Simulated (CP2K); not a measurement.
**AM1 run of CH5FOSn (SMILES [CH3][SnH]([OH])[F])**

What is the energy change on altering one bond length of CH5FOSn at AM1? 

The calculation is run with CP2K 2026.2.

2 further runs of the same task are left out: 2 set aside as unsound or not needed.

### Step 1. The structure to begin with

CH5FOSn has 9 atoms, charge 0, and is taken as a singlet. SMILES: `[CH3][SnH]([OH])[F]`. Geometry: relaxed at PBE0-D4/def2-TZVP. This is one conformer, not always the lowest.

Bond lengths: C1–Sn2 2.120 Å, Sn2–O3 1.954 Å, Sn2–F4 1.928 Å, C1–H5 1.090 Å, C1–H6 1.090 Å, C1–H7 1.090 Å, Sn2–H8 1.697 Å, O3–H9 0.960 Å. Some angles: C1–Sn2–O3 112.2°, C1–Sn2–F4 104.4°, O3–Sn2–F4 104.6°, C1–Sn2–H8 121.5°, O3–Sn2–H8 105.6°, F4–Sn2–H8 107.3°, Sn2–C1–H5 109.8°, Sn2–C1–H6 110.0°, Sn2–C1–H7 108.7°, Sn2–O3–H9 113.8°.

### Step 2. A single-point energy at AM1

Input file molecule.xyz:

```xyz
9

C     -0.348000     1.320900    -0.172600
Sn    -0.271200    -0.757400     0.237600
O      1.527400    -1.346400     0.725000
F     -0.613200    -1.596000    -1.464600
H     -1.361700     1.603400    -0.455800
H     -0.043600     1.885400     0.708500
H      0.329800     1.539100    -0.997600
H     -1.308700    -1.477000     1.371800
H      2.177700    -1.218400     0.030600
```

Input file calc.inp:

```
&GLOBAL
  PROJECT calc
  RUN_TYPE ENERGY
  PRINT_LEVEL MEDIUM
&END GLOBAL
&FORCE_EVAL
  METHOD QUICKSTEP
  &DFT
    # Quickstep
    &QS
      METHOD AM1
      EPS_DEFAULT 1.0E-10
      &SE
        &COULOMB
          CUTOFF [angstrom] 50
          RC_RANGE [angstrom] 0
        &END COULOMB
        &EXCHANGE
          CUTOFF [angstrom] 50
          RC_RANGE [angstrom] 0
        &END EXCHANGE
      &END SE
    &END QS
    # isolated system
    &POISSON
      PERIODIC NONE
      POISSON_SOLVER ANALYTIC
    &END POISSON
    # self-consistent field
    &SCF
      SCF_GUESS ATOMIC
      EPS_SCF 1.0E-06
      MAX_SCF 100
      ADDED_MOS 8
      &DIAGONALIZATION
        ALGORITHM STANDARD
      &END DIAGONALIZATION
      &MIXING
        METHOD DIRECT_P_MIXING
        ALPHA 0.4
      &END MIXING
    &END SCF
    # extra output
    &PRINT
      &MOMENTS
        PERIODIC F
        REFERENCE COM
        MAX_MOMENT 1
      &END MOMENTS
      &MO ON
        ENERGIES T
        OCCUPATION_NUMBERS T
        NDIGITS 6
        &EACH
          QS_SCF 0
        &END EACH
        ADD_LAST NUMERIC
      &END MO
      &HIRSHFELD OFF
      &END HIRSHFELD
    &END PRINT
  &END DFT
  # atoms, cell and kinds
  &SUBSYS
    # box in angstrom
    &CELL
      ABC 13.5 13.5 12.8
      PERIODIC NONE
    &END CELL
    &TOPOLOGY
      COORD_FILE_NAME molecule.xyz
      COORD_FILE_FORMAT XYZ
      &CENTER_COORDINATES
      &END CENTER_COORDINATES
    &END TOPOLOGY
  &END SUBSYS
&END FORCE_EVAL
```

Command:

```bash
$ OMP_NUM_THREADS=1 cp2k.psmp -i calc.inp -o calc.out
```

Output:

```text
CP2K| version string:                                       CP2K version 2026.2
[...]
 GLOBAL| Method name                                                        CP2K
[...]
 GLOBAL| Run type                                                         ENERGY
[...]
                             - Atoms:                                          9
[...]
                             - Spherical basis functions:                     21
[...]
 Number of electrons:                                                         26
[...]
     1 P_Mix/Diag. 0.40E+00    0.0     0.78284241       -34.6890300628 -3.47E+01
[...]
    18 DIIS/Diag.  0.14E-06    0.0     0.00000018       -39.8683933956 -1.96E-12
  *** SCF run converged in    18 steps ***
  Core-core repulsion energy [eV]:                           1453.25412700081824
  Core Hamiltonian energy [eV]:                             -1812.28402422331487
  Two-electron integral energy [eV]:                        -1451.68851841963169
  Electronic energy [eV]:                                   -2538.12828343313095
  Total energy [eV]:                                        -1084.87415643231225
  Atomic reference energy [eV]:                              1082.11681750867206
  Heat of formation [kcal/mol]:                               -63.58575117525187
[...]
 SE_DIPOLE| Moment [Debye]          0.63083686      -2.41412777      -0.92243127
 SE_DIPOLE| Derivative [a.u.]       0.00000000       0.00000000       0.00000000
 ENERGY| Total FORCE_EVAL ( QS ) energy [hartree]            -39.868393395616422
[...]
```

It took 1.1 s on 1 thread of Intel Xeon at 2.70GHz, shared host; peak memory 0.18 GiB.

### Step 3. The distorted shape, same level

Input file molecule.xyz:

```xyz
9

C     -0.245395     1.572492     0.338083
Sn    -0.168595    -0.505808     0.748283
O      1.630005    -1.094808     1.235683
F     -0.613200    -1.596000    -1.464600
H     -1.259095     1.854992     0.054883
H      0.059005     2.136992     1.219183
H      0.432405     1.790692    -0.486917
H     -1.206095    -1.225408     1.882483
H      2.280305    -0.966808     0.541283
```

Input file molecule.inp:

```
&GLOBAL
    PROJECT_NAME molecule
    RUN_TYPE ENERGY
    PRINT_LEVEL MEDIUM
&END GLOBAL

&FORCE_EVAL
    METHOD Quickstep
    &DFT
        &QS
            METHOD AM1
            EPS_DEFAULT 1.0E-10
            &SE
                &COULOMB
                    CUTOFF [angstrom] 50
                    RC_RANGE [angstrom] 0
                &END COULOMB
                &EXCHANGE
                    CUTOFF [angstrom] 50
                    RC_RANGE [angstrom] 0
                &END EXCHANGE
            &END SE
        &END QS
        &POISSON
            PERIODIC NONE
            POISSON_SOLVER ANALYTIC
        &END POISSON
        &SCF
            SCF_GUESS ATOMIC
            EPS_SCF 1.0E-06
            MAX_SCF 100
            ADDED_MOS 8
            &DIAGONALIZATION
                ALGORITHM STANDARD
            &END DIAGONALIZATION
            &MIXING
                METHOD DIRECT_P_MIXING
                ALPHA 0.4
            &END MIXING
        &END SCF
        &PRINT
            &MOMENTS
                PERIODIC F
                REFERENCE COM
                MAX_MOMENT 1
            &END MOMENTS
            &MO ON
                ENERGIES T
                OCCUPATION_NUMBERS T
                NDIGITS 6
                &EACH
                    QS_SCF 0
                &END EACH
                ADD_LAST NUMERIC
            &END MO
            &HIRSHFELD OFF
            &END HIRSHFELD
        &END PRINT
    &END DFT
    &SUBSYS
        &CELL
            ABC 13.5 13.7 13.3
            PERIODIC NONE
        &END CELL
        &TOPOLOGY
            COORD_FILE_NAME molecule.xyz
            COORD_FILE_FORMAT XYZ
            &CENTER_COORDINATES
            &END CENTER_COORDINATES
        &END TOPOLOGY
    &END SUBSYS
&END FORCE_EVAL
```

Command:

```bash
$ OMP_NUM_THREADS=1 cp2k.psmp molecule.inp > molecule.out
```

Output:

```text
CP2K| version string:                                       CP2K version 2026.2
[...]
 GLOBAL| Method name                                                        CP2K
[...]
 GLOBAL| Run type                                                         ENERGY
[...]
                             - Atoms:                                          9
[...]
                             - Spherical basis functions:                     21
[...]
 Number of electrons:                                                         26
[...]
     1 P_Mix/Diag. 0.40E+00    0.0     0.78168277       -34.8134527296 -3.48E+01
[...]
    18 DIIS/Diag.  0.33E-06    0.0     0.00000094       -39.8025348881 -1.28E-11
  *** SCF run converged in    18 steps ***
  Core-core repulsion energy [eV]:                           1363.35319429999481
  Core Hamiltonian energy [eV]:                             -1806.42764853323069
  Two-electron integral energy [eV]:                        -1280.01520214051243
  Electronic energy [eV]:                                   -2446.43524960348668
  Total energy [eV]:                                        -1083.08205530349187
  Atomic reference energy [eV]:                              1082.11681750867206
  Heat of formation [kcal/mol]:                               -22.25891410016981
[...]
 SE_DIPOLE| Moment [Debye]          0.17866119      -3.30809599      -2.47365426
 SE_DIPOLE| Derivative [a.u.]       0.00000000       0.00000000       0.00000000
 ENERGY| Total FORCE_EVAL ( QS ) energy [hartree]            -39.802534888079009
[...]
```

Run time: 1.1 s. Hardware: 1 thread of Intel Xeon at 2.70GHz, shared host; peak memory 0.18 GiB.

### Step 4. Results

At AM1:

```
                                                          quantity           value
                                         first shape: total energy    -39.86839 Eh
                                        first shape: dipole moment          2.66 D
                                          first shape: HOMO energy       -11.00 eV
                                          first shape: LUMO energy        -0.83 eV
                                        first shape: HOMO–LUMO gap        10.17 eV
                                    first shape: heat of formation  -63.6 kcal/mol
                                     distorted shape: total energy    -39.80253 Eh
                                    distorted shape: dipole moment          4.13 D
                                      distorted shape: HOMO energy       -11.00 eV
                                      distorted shape: LUMO energy        -1.56 eV
                                    distorted shape: HOMO–LUMO gap         9.45 eV
                                distorted shape: heat of formation  -22.3 kcal/mol
energy change with the Sn2–F4 bond stretched from 1.928 to 2.507 Å        1.792 eV
```

What this shows: With the Sn2–F4 bond stretched from 1.928 to 2.507 Å the energy rises by 1.79 eV (173 kJ/mol). The first shape isn't relaxed at this level, so the change isn't measured from a minimum.
